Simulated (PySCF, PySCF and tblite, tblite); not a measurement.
**C7H8F4: telling isomers apart by computed NMR**

Can the signals of one isomer of C7H8F4 be assigned among several candidates?

Computed with tblite 0.8.0 (tight binding) and PySCF 2.14.0 (DFT, with response routines of our own); each step states its level. Atoms count from 0 throughout.

## 1. The molecule as given

19 atoms, charge 0, multiplicity 1; geometry from: MMFF94s geometry. This is the first candidate.

Bonds of the start (Å): C10–H17 1.09, C10–H18 1.09, C1–C4 1.49, C1–F2 1.35, C1–F3 1.35, C4–C5 1.59, C4–C8 1.55, C4–H11 1.10, C5–C10 1.56, C5–C6 1.53, C5–H12 1.08, C6–C7 1.54, C6–H13 1.10, C6–H14 1.09, C7–C8 1.52, C7–H15 1.11, C7–H16 1.09, C8–C10 1.57, C8–F9 1.34, F0–C1 1.36.

## 2. GFN2-xTB relaxation, isomer A, conformer 1

Job settings and geometry (Å):

```
{"job": {"xc": "GFN2-xTB", "basis": "xTB", "kind": "relax"}, "charge": 0, "multiplicity": 1}
F      2.676300     0.444100     1.343700
C      2.060800     0.057600     0.190700
F      2.894800     0.371000    -0.824000
F      1.955900    -1.283600     0.221100
C      0.748300     0.753400     0.041400
C     -0.298800     0.337200    -1.077800
C     -0.675400    -1.121600    -0.836200
C     -0.814100    -1.090000     0.699200
C     -0.464300     0.368400     0.928100
F     -0.538300     0.774700     2.206100
C     -1.301000     1.118600    -0.165100
H      0.962900     1.832600     0.038000
H     -0.146800     0.689500    -2.085100
H      0.102300    -1.821600    -1.169400
H     -1.621500    -1.380900    -1.321300
H     -1.844500    -1.328500     1.023100
H     -0.132400    -1.778000     1.200000
H     -1.217300     2.208100    -0.171100
H     -2.356700     0.858100    -0.248700
```

Started as:

```
$ OMP_NUM_THREADS=1 python ens_run.py task.json out
```

The driver reads the study from task.json and runs its stages one after another.

What it wrote:

```text
step      E/eV     max force
  0   -1033.94504    1.568
  1   -1034.03828    0.594
  2   -1034.07812    0.419
  3   -1034.10388    0.369
  4   -1034.12008    0.271
  5   -1034.12939    0.178
  6   -1034.13612    0.168
  7   -1034.14187    0.172
  8   -1034.14593    0.157
  9   -1034.14854    0.114
 10   -1034.15024    0.088
 11   -1034.15150    0.069
 12   -1034.15259    0.092
 13   -1034.15366    0.091
 14   -1034.15465    0.078
 15   -1034.15540    0.059
 16   -1034.15593    0.047
 17   -1034.15640    0.047
 18   -1034.15695    0.062
 19   -1034.15756    0.071
 20   -1034.15806    0.052
 21   -1034.15838    0.040
 22   -1034.15858    0.034
 23   -1034.15858    0.034
 24   -1034.15867    0.028
 25   -1034.15881    0.021
 26   -1034.15885    0.021
 27   -1034.15892    0.016
 28   -1034.15895    0.014
 29   -1034.15898    0.010
 30   -1034.15901    0.013
 31   -1034.15904    0.014
 32   -1034.15907    0.012
 33   -1034.15910    0.011
 34   -1034.15912    0.012
 35   -1034.15915    0.012
 36   -1034.15918    0.015
 37   -1034.15921    0.013
 38   -1034.15924    0.014
 39   -1034.15927    0.015
 40   -1034.15929    0.014
 41   -1034.15932    0.015
 42   -1034.15935    0.012
 43   -1034.15938    0.012
 44   -1034.15941    0.017
 45   -1034.15945    0.019
 46   -1034.15950    0.017
 47   -1034.15955    0.018
 48   -1034.15958    0.018
 49   -1034.15963    0.019
 50   -1034.15969    0.024
 51   -1034.15978    0.024
 52   -1034.15985    0.022
 53   -1034.15993    0.025
 54   -1034.16003    0.027
 55   -1034.16015    0.031
 56   -1034.16027    0.027
 57   -1034.16035    0.019
 58   -1034.16041    0.019
 59   -1034.16047    0.021
 60   -1034.16055    0.031
 61   -1034.16067    0.030
 62   -1034.16083    0.023
 63   -1034.16100    0.038
 64   -1034.16112    0.038
 65   -1034.16130    0.031
 66   -1034.16139    0.018
 67   -1034.16146    0.018
 68   -1034.16151    0.019
 69   -1034.16159    0.016
 70   -1034.16163    0.013
 71   -1034.16166    0.013
 72   -1034.16167    0.011
 73   -1034.16169    0.007
 74   -1034.16170    0.008
 75   -1034.16171    0.010
 76   -1034.16172    0.013
 77   -1034.16174    0.009
 78   -1034.16175    0.007
 79   -1034.16176    0.007
 80   -1034.16177    0.007
 81   -1034.16178    0.008
 82   -1034.16179    0.005
 83   -1034.16179    0.005
 84   -1034.16179    0.005
 85   -1034.16180    0.003
```

The energy fell by 0.217 eV, and the atoms moved 0.15 Å (root mean square).

## 3. Shieldings, isomer A, conformer 1: PBE0/pcSseg-1

Job settings and geometry (Å):

```
{"job": {"xc": "PBE0", "basis": "pcSseg-1", "kind": "nmr", "pop": true}, "charge": 0, "multiplicity": 1}
F      2.827522     0.544245     1.120659
C      2.039177    -0.006078     0.184422
F      2.708899     0.097576    -0.981284
F      1.994079    -1.314167     0.462431
C      0.712846     0.721207     0.089241
C     -0.288200     0.422827    -1.047564
C     -0.612817    -1.063011    -0.848977
C     -0.823877    -1.076238     0.681945
C     -0.528173     0.399339     0.945143
F     -0.584554     0.819648     2.235892
C     -1.349866     1.092732    -0.153785
H      0.961504     1.783463     0.142730
H     -0.088980     0.763740    -2.057456
H      0.200037    -1.712932    -1.166524
H     -1.511264    -1.346288    -1.394576
H     -1.846479    -1.318252     0.967414
H     -0.151812    -1.745817     1.212133
H     -1.287886     2.176427    -0.125218
H     -2.379959     0.770828    -0.274086
```

What it wrote:

```text
coarse grid: 16912 points
cycle   1  E = -669.8996060904  dE =  1.960e+00  |g| = 9.819e-01  |ddm| = 3.952e+00
cycle   2  E = -669.7551541277  dE =  1.445e-01  |g| = 1.421e+00  |ddm| = 1.374e+00
cycle   3  E = -670.0640221496  dE = -3.089e-01  |g| = 8.593e-02  |ddm| = 8.370e-01
cycle   4  E = -670.0651013455  dE = -1.079e-03  |g| = 4.977e-02  |ddm| = 1.101e-01
cycle   5  E = -670.0656386490  dE = -5.373e-04  |g| = 7.497e-03  |ddm| = 4.911e-02
cycle   6  E = -670.0656465152  dE = -7.866e-06  |g| = 3.836e-03  |ddm| = 9.282e-03
cycle   7  E = -670.0656488924  dE = -2.377e-06  |g| = 3.590e-04  |ddm| = 2.821e-03
final grid: 167848 points
cycle   8  E = -670.1601243836  dE = -8.440e-05  |g| = 9.772e-03  |ddm| = 5.767e-02
cycle   9  E = -670.1601032000  dE =  2.118e-05  |g| = 1.453e-02  |ddm| = 2.120e-02
cycle  10  E = -670.1601459333  dE = -4.273e-05  |g| = 1.120e-03  |ddm| = 1.240e-02
cycle  11  E = -670.1601461223  dE = -1.890e-07  |g| = 3.869e-04  |ddm| = 1.134e-03
cycle  12  E = -670.1601461440  dE = -2.170e-08  |g| = 8.464e-05  |ddm| = 3.196e-04
cycle  13  E = -670.1601461450  dE = -9.850e-10  |g| = 2.538e-05  |ddm| = 7.647e-05
converged SCF energy = -670.1601461450

GIAO shielding tensors (ppm)
atom      isotropic    diamagn.    paramagn.     s11        s22        s33       span
  0 F      243.727     470.979    -227.251    154.479    235.362    341.341    186.862
  1 C       52.682     239.115    -186.433     48.074     52.342     57.630      9.556
  2 F      248.682     472.780    -224.098    160.666    241.828    343.553    182.887
  3 F      261.864     475.446    -213.582    175.587    273.200    336.804    161.217
  4 C      132.623     255.985    -123.362    114.226    124.750    158.893     44.668
  5 C      155.987     248.776     -92.789    140.104    154.465    173.393     33.289
  6 C      158.760     248.225     -89.465    150.241    158.569    167.470     17.229
  7 C      159.124     250.503     -91.379    151.510    153.857    172.005     20.496
  8 C       88.418     238.558    -150.140     46.615     65.768    152.871    106.257
  9 F      348.146     470.187    -122.041    296.812    365.350    382.276     85.464
 10 C      142.286     255.262    -112.976    133.075    136.543    157.239     24.164
 11 H       29.435      32.166      -2.731     24.529     31.188     32.587      8.058
 12 H       29.467      31.649      -2.182     25.312     25.861     37.229     11.917
 13 H       29.588      30.402      -0.814     25.135     28.164     35.465     10.329
 14 H       30.018      30.084      -0.066     25.690     26.688     37.676     11.986
 15 H       29.953      29.872       0.082     26.272     26.844     36.745     10.473
 16 H       29.281      30.201      -0.920     24.474     28.794     34.576     10.103
 17 H       30.158      31.725      -1.567     25.945     28.543     35.985     10.040
 18 H       30.410      31.784      -1.374     25.810     27.942     37.478     11.667
```

Run time: 48 s. Hardware: 1 thread of AMD EPYC 7B13, shared host; peak memory 1.1 GiB.

In short: HOMO -8.93 eV, LUMO 1.23 eV; dipole 2.96 D.

Orbitals, density, ELF and potential are computed afterwards from the orbital file.

Frontier orbitals at PBE0/pcSseg-1, with the share of their density that lies nearest to each atom:

```tsv
orbital	energy (eV)	lies on
HOMO	-8.93	C8, C10 about 18 % each; F9 18 %; C7 11 %
LUMO	1.23	4 H atoms about 14 % each; H15, H18 about 7 % each
```

ELF in a plane through or near 6 of the atoms.

Ten even steps from ' ' (0.00) to '@' (1.00):
```
                                                        
                                                        
                                                        
                                                        
                                                        
            ..--====--                                  
          ..==##%%%%##::  ..::++++::                    
            --##%%####::  ::++%%%%==                    
              --####--    ..==####--                    
            ..--::::**==::    ....                      
        ..::--==..--@@**--++--..----##@@@@@@++          
        ::====----++##::**++--==++--@@@@@@@@%%          
        ..----..  ..##@@%%--  ----::##@@@@@@++          
          ....    ==@@@@@@--  ++@@@@**======..          
                  **@@@@@@..  %%@@@@@@++                
                  ::##%%==    %%@@@@@@++                
                              ::****--                  
                                                        
                                                        
                                                        
```
The map spans 11.0 Å across and 9.6 Å up, centred on the molecule. Atoms in the plane (x, y in Å): C1 (-2.0, 0.1), C4 (-0.7, -0.7), C10 (1.3, -1.1), H11 (-1.0, -1.8), H17 (1.2, -2.2), H18 (2.4, -0.8).

log10 of the density (e/Å³) in the same plane.

Values, 10 rows by 14 columns:
```
-4.0 -4.0 -4.0 -4.0 -4.0 -4.0 -4.0 -4.0 -4.0 -4.0 -4.0 -4.0 -4.0 -4.0
-4.0 -4.0 -4.0 -4.0 -4.0 -4.0 -3.8 -3.5 -3.6 -4.0 -4.0 -4.0 -4.0 -4.0
-4.0 -4.0 -4.0 -2.6 -1.8 -2.0 -2.2 -1.9 -2.0 -2.4 -3.0 -4.0 -4.0 -4.0
-4.0 -4.0 -3.0 -1.1  0.4 -0.1 -1.2 -0.6 -0.4 -1.2 -2.0 -3.3 -4.0 -4.0
-4.0 -3.8 -2.2 -0.9  0.3 -0.2 -1.1 -0.3  0.0 -1.0 -1.8 -2.9 -4.0 -4.0
-4.0 -2.9 -1.3 -0.3  0.3  0.3  0.2 -0.2 -0.2 -0.4 -0.7 -1.9 -3.5 -4.0
-4.0 -3.3 -1.7 -0.9 -1.1 -0.2  0.1 -0.5  0.3  0.1 -0.5 -1.8 -3.5 -4.0
-4.0 -4.0 -3.8 -2.8 -2.0 -0.9 -0.9 -1.3 -0.1 -0.7 -1.8 -2.8 -4.0 -4.0
-4.0 -4.0 -4.0 -4.0 -3.4 -2.8 -2.7 -2.5 -1.8 -2.1 -2.9 -4.0 -4.0 -4.0
-4.0 -4.0 -4.0 -4.0 -4.0 -4.0 -4.0 -4.0 -3.8 -4.0 -4.0 -4.0 -4.0 -4.0
```
The map spans 11.0 Å across and 9.6 Å up, centred on the molecule. Atoms in the plane (x, y in Å): C1 (-2.0, 0.1), C4 (-0.7, -0.7), C10 (1.3, -1.1), H11 (-1.0, -1.8), H17 (1.2, -2.2), H18 (2.4, -0.8).

On the surface of density 0.002 e/bohr³ the electrostatic potential runs from -0.87 V near F9 to 1.05 V near H11.

## 4. Averages, isomer A: properties at PBE0/pcSseg-1

Job settings and geometry (Å):

```
{"job": {"study": "conf", "smiles": "FC(F)(F)[C@H]1[C@H]2CC[C@]1(F)C2", "search": {"seed": 5919, "n_embed": 45, "ff_keep": 10, "window": 2.5, "nmax": 4, "temps": [250, 298.15, 350], "t_ref": 298.15, "order": 0.002}, "level": {"nmr": {"xc": "PBE0", "basis": "pcSseg-1"}}, "kind": "conf"}, "charge": 0, "multiplicity": 1}
F      2.827522     0.544245     1.120659
C      2.039177    -0.006078     0.184422
F      2.708899     0.097576    -0.981284
F      1.994079    -1.314167     0.462431
C      0.712846     0.721207     0.089241
C     -0.288200     0.422827    -1.047564
C     -0.612817    -1.063011    -0.848977
C     -0.823877    -1.076238     0.681945
C     -0.528173     0.399339     0.945143
F     -0.584554     0.819648     2.235892
C     -1.349866     1.092732    -0.153785
H      0.961504     1.783463     0.142730
H     -0.088980     0.763740    -2.057456
H      0.200037    -1.712932    -1.166524
H     -1.511264    -1.346288    -1.394576
H     -1.846479    -1.318252     0.967414
H     -0.151812    -1.745817     1.212133
H     -1.287886     2.176427    -0.125218
H     -2.379959     0.770828    -0.274086
```

What it wrote:

```text
conformer  sym    E(xTB)   E(DFT)   G(298.15 K)  weight  dipole/D
    1     C1      0.000    0.000    0.000   1.0000    2.957

mean shielding (ppm) by class
class atoms           250 K   298.15 K      350 K
  0 F  0,2,3        251.424    251.424    251.424
  1 C  1             52.682     52.682     52.682
  2 C  4            132.623    132.623    132.623
  3 C  5            155.987    155.987    155.987
  4 C  6             158.76     158.76     158.76
  5 C  7            159.124    159.124    159.124
  6 C  8             88.418     88.418     88.418
  7 F  9            348.146    348.146    348.146
  8 C  10           142.286    142.286    142.286
  9 H  11            29.435     29.435     29.435
 10 H  12            29.467     29.467     29.467
 11 H  13            29.588     29.588     29.588
 12 H  14            30.018     30.018     30.018
 13 H  15            29.953     29.953     29.953
 14 H  16            29.281     29.281     29.281
 15 H  17            30.158     30.158     30.158
 16 H  18             30.41      30.41      30.41
```

The search (ETKDG and KDG, MMFF94s, GFN2-xTB) embedded 45 structures, kept 1 distinct ones after the force field and 1 after xTB; 1 was carried on (window 2.5 kcal/mol at the search's own energies). Energies: PBE0/pcSseg-1 with D3(BJ).

The conformers at 298 K:

```tsv
no.	group	mirror pair	ΔE xTB	ΔE DFT	ΔG	weight (%)	μ (D)	A, B, C (GHz)
1	C1	no	0.00	0.00	0.00	100.0	2.96	1.73, 0.98, 0.85
```

Energies in kcal/mol. ΔG holds xTB vibrations and rotation, symmetry numbers and mirror pairs.

Shifts against references run at the same level (19F CFCl3 170.9, 1H TMS 31.72, 13C TMS 186.9 ppm of shielding), by class of atoms, at 298 K:

```tsv
atoms	environment	average
C1	CF3 carbon	134.2
C8	fully substituted sp3 carbon bonded to F	98.5
C4	sp3 CH in a ring	54.3
C10	sp3 CH2 in a ring	44.6
C5	sp3 CH in a ring	30.9
C6	sp3 CH2 in a ring	28.2
C7	sp3 CH2 in a ring	27.8
H16	hydrogen on an sp3 CH2 in a ring	2.44
H11	hydrogen on an sp3 CH in a ring	2.28
H12	hydrogen on an sp3 CH in a ring	2.25
H13	hydrogen on an sp3 CH2 in a ring	2.13
H15	hydrogen on an sp3 CH2 in a ring	1.76
H14	hydrogen on an sp3 CH2 in a ring	1.70
H17	hydrogen on an sp3 CH2 in a ring	1.56
H18	hydrogen on an sp3 CH2 in a ring	1.31
F0, F2, F3	fluorine of a CF3 group	-80.5
F9	fluorine on an sp3 carbon	-177.2
```

Effective distances for nuclear Overhauser effects, ⟨r⁻⁶⟩^(−1/6) over all pairs of two classes (Å): H13···H14 1.76; H15···H16 1.76; H17···H18 1.79; H11···H17 2.30; H14···H15 2.39; H13···H16 2.40; H15···H18 2.49; H14···H18 2.55.

## 5. GFN2-xTB relaxation, isomer B, conformer 1

Job settings and geometry (Å):

```
{"job": {"xc": "GFN2-xTB", "basis": "xTB", "kind": "relax"}, "charge": 0, "multiplicity": 1}
F      2.681200    -0.395100    -1.721000
C      2.203700     0.189100    -0.595800
F      3.078000    -0.130500     0.413100
F      2.243500     1.528200    -0.773300
C      0.837000    -0.354900    -0.269000
C     -0.428300    -0.046000    -1.165900
C     -1.529100    -0.894900    -0.532300
C     -1.246100    -0.593200     0.958900
C     -0.055800     0.341900     0.777600
F      0.445600     0.828500     1.917700
C     -0.511100     1.289600    -0.369200
H      0.966400    -1.434100    -0.092500
H     -0.327200    -0.014400    -2.236600
H     -1.411200    -1.962600    -0.761800
H     -2.532600    -0.563000    -0.830100
H     -2.105000    -0.107200     1.452100
H     -0.988300    -1.497600     1.517300
H      0.174800     2.085300    -0.658400
H     -1.505300     1.740100    -0.267200
```

What it wrote:

```text
step      E/eV     max force
  0   -1033.94945    1.747
  1   -1034.05818    0.589
  2   -1034.09786    0.492
  3   -1034.11303    0.223
  4   -1034.11953    0.174
  5   -1034.12388    0.169
  6   -1034.12839    0.153
  7   -1034.13207    0.138
  8   -1034.13432    0.119
  9   -1034.13562    0.116
 10   -1034.13661    0.102
 11   -1034.13742    0.078
 12   -1034.13809    0.069
 13   -1034.13873    0.063
 14   -1034.13936    0.065
 15   -1034.13989    0.057
 16   -1034.14025    0.047
 17   -1034.14049    0.035
 18   -1034.14049    0.035
 19   -1034.14061    0.029
 20   -1034.14089    0.028
 21   -1034.14097    0.028
 22   -1034.14117    0.026
 23   -1034.14129    0.023
 24   -1034.14142    0.026
 25   -1034.14152    0.027
 26   -1034.14166    0.032
 27   -1034.14181    0.032
 28   -1034.14194    0.022
 29   -1034.14203    0.022
 30   -1034.14210    0.021
 31   -1034.14218    0.023
 32   -1034.14226    0.023
 33   -1034.14234    0.022
 34   -1034.14241    0.018
 35   -1034.14248    0.014
 36   -1034.14251    0.012
 37   -1034.14253    0.010
 38   -1034.14254    0.008
 39   -1034.14255    0.008
 40   -1034.14257    0.008
 41   -1034.14258    0.009
 42   -1034.14259    0.009
 43   -1034.14260    0.010
 44   -1034.14262    0.011
 45   -1034.14263    0.012
 46   -1034.14265    0.012
 47   -1034.14267    0.012
 48   -1034.14270    0.013
 49   -1034.14274    0.013
 50   -1034.14277    0.013
 51   -1034.14279    0.013
 52   -1034.14282    0.014
 53   -1034.14285    0.015
 54   -1034.14289    0.016
 55   -1034.14292    0.010
 56   -1034.14295    0.013
 57   -1034.14297    0.014
 58   -1034.14301    0.015
 59   -1034.14305    0.016
 60   -1034.14310    0.019
 61   -1034.14317    0.024
 62   -1034.14325    0.027
 63   -1034.14338    0.027
 64   -1034.14355    0.035
 65   -1034.14376    0.036
 66   -1034.14391    0.050
 67   -1034.14381    0.065
 68   -1034.14410    0.024
 69   -1034.14415    0.018
 70   -1034.14424    0.024
 71   -1034.14429    0.017
 72   -1034.14435    0.023
 73   -1034.14439    0.017
 74   -1034.14441    0.008
 75   -1034.14442    0.007
 76   -1034.14443    0.007
 77   -1034.14444    0.007
 78   -1034.14446    0.008
 79   -1034.14447    0.006
 80   -1034.14448    0.007
 81   -1034.14449    0.007
 82   -1034.14449    0.006
 83   -1034.14450    0.006
 84   -1034.14451    0.009
 85   -1034.14452    0.006
 86   -1034.14453    0.004
 87   -1034.14453    0.003
```

The energy fell by 0.195 eV, and the atoms moved 0.13 Å (root mean square).

## 6. Shieldings, isomer B, conformer 1: PBE0/pcSseg-1

Job settings and geometry (Å):

```
{"job": {"xc": "PBE0", "basis": "pcSseg-1", "kind": "nmr", "pop": false}, "charge": 0, "multiplicity": 1}
F      2.497534    -0.183814    -1.841944
C      2.165739     0.168708    -0.582794
F      3.121225    -0.341537     0.209093
F      2.303369     1.496764    -0.526388
C      0.805338    -0.384936    -0.216476
C     -0.376570    -0.042540    -1.153979
C     -1.486234    -0.901773    -0.535908
C     -1.256448    -0.567583     0.957210
C     -0.079045     0.394047     0.780244
F      0.452656     0.920065     1.913257
C     -0.546152     1.279314    -0.382246
H      0.963077    -1.444249     0.000209
H     -0.252928    -0.066507    -2.231149
H     -1.355349    -1.960573    -0.752836
H     -2.470793    -0.596039    -0.884271
H     -2.105843    -0.071462     1.422655
H     -0.987575    -1.435117     1.557135
H      0.150519     2.062206    -0.658020
H     -1.552322     1.684274    -0.310342
```

What it wrote:

```text
coarse grid: 16912 points
cycle   1  E = -669.8964387274  dE =  1.961e+00  |g| = 9.853e-01  |ddm| = 3.951e+00
cycle   2  E = -669.7490699318  dE =  1.474e-01  |g| = 1.430e+00  |ddm| = 1.391e+00
cycle   3  E = -670.0622653089  dE = -3.132e-01  |g| = 8.278e-02  |ddm| = 8.472e-01
cycle   4  E = -670.0632387883  dE = -9.735e-04  |g| = 4.926e-02  |ddm| = 1.088e-01
cycle   5  E = -670.0637641612  dE = -5.254e-04  |g| = 7.517e-03  |ddm| = 5.072e-02
cycle   6  E = -670.0637723326  dE = -8.171e-06  |g| = 3.842e-03  |ddm| = 9.993e-03
cycle   7  E = -670.0637747064  dE = -2.374e-06  |g| = 3.460e-04  |ddm| = 2.871e-03
final grid: 167848 points
cycle   8  E = -670.1579979329  dE = -8.035e-05  |g| = 1.004e-02  |ddm| = 5.329e-02
cycle   9  E = -670.1579756628  dE =  2.227e-05  |g| = 1.490e-02  |ddm| = 2.255e-02
cycle  10  E = -670.1580207373  dE = -4.507e-05  |g| = 1.148e-03  |ddm| = 1.318e-02
cycle  11  E = -670.1580209396  dE = -2.023e-07  |g| = 3.882e-04  |ddm| = 1.190e-03
cycle  12  E = -670.1580209613  dE = -2.170e-08  |g| = 8.476e-05  |ddm| = 3.241e-04
cycle  13  E = -670.1580209623  dE = -9.879e-10  |g| = 2.413e-05  |ddm| = 7.977e-05
converged SCF energy = -670.1580209623

GIAO shielding tensors (ppm)
atom      isotropic    diamagn.    paramagn.     s11        s22        s33       span
  0 F      243.579     472.416    -228.837    155.391    235.952    339.394    184.003
  1 C       51.017     239.667    -188.650     46.438     50.760     55.852      9.414
  2 F      241.852     471.335    -229.483    154.492    233.691    337.372    182.880
  3 F      260.546     474.551    -214.005    182.029    268.110    331.499    149.470
  4 C      126.550     255.830    -129.280    121.865    125.523    132.262     10.397
  5 C      155.175     249.872     -94.696    138.015    153.132    174.379     36.364
  6 C      156.254     249.204     -92.951    146.317    153.008    169.435     23.118
  7 C      154.234     251.019     -96.786    143.446    146.310    172.945     29.498
  8 C       90.009     236.444    -146.435     50.970     69.468    149.588     98.618
  9 F      354.951     471.164    -116.213    296.221    371.006    397.626    101.405
 10 C      144.206     253.779    -109.573    128.724    147.534    156.360     27.636
 11 H       29.264      32.604      -3.340     24.002     30.211     33.579      9.577
 12 H       29.419      31.849      -2.429     24.502     27.654     36.102     11.600
 13 H       29.982      30.174      -0.192     26.177     26.713     37.056     10.879
 14 H       30.020      30.050      -0.029     25.778     26.852     37.431     11.653
 15 H       29.811      29.982      -0.170     26.180     26.916     36.338     10.159
 16 H       29.830      30.241      -0.412     26.699     26.812     35.978      9.279
 17 H       28.805      31.859      -3.053     23.525     30.425     32.466      8.940
 18 H       30.170      31.748      -1.579     25.631     27.833     37.045     11.414
```

Run time: 36 s. Hardware: 1 thread of AMD EPYC 7B13, shared host; peak memory 1.1 GiB.

Key values: HOMO -8.91 eV, LUMO 1.18 eV; dipole 3.49 D.

(Part 1 of 2 ends here.)
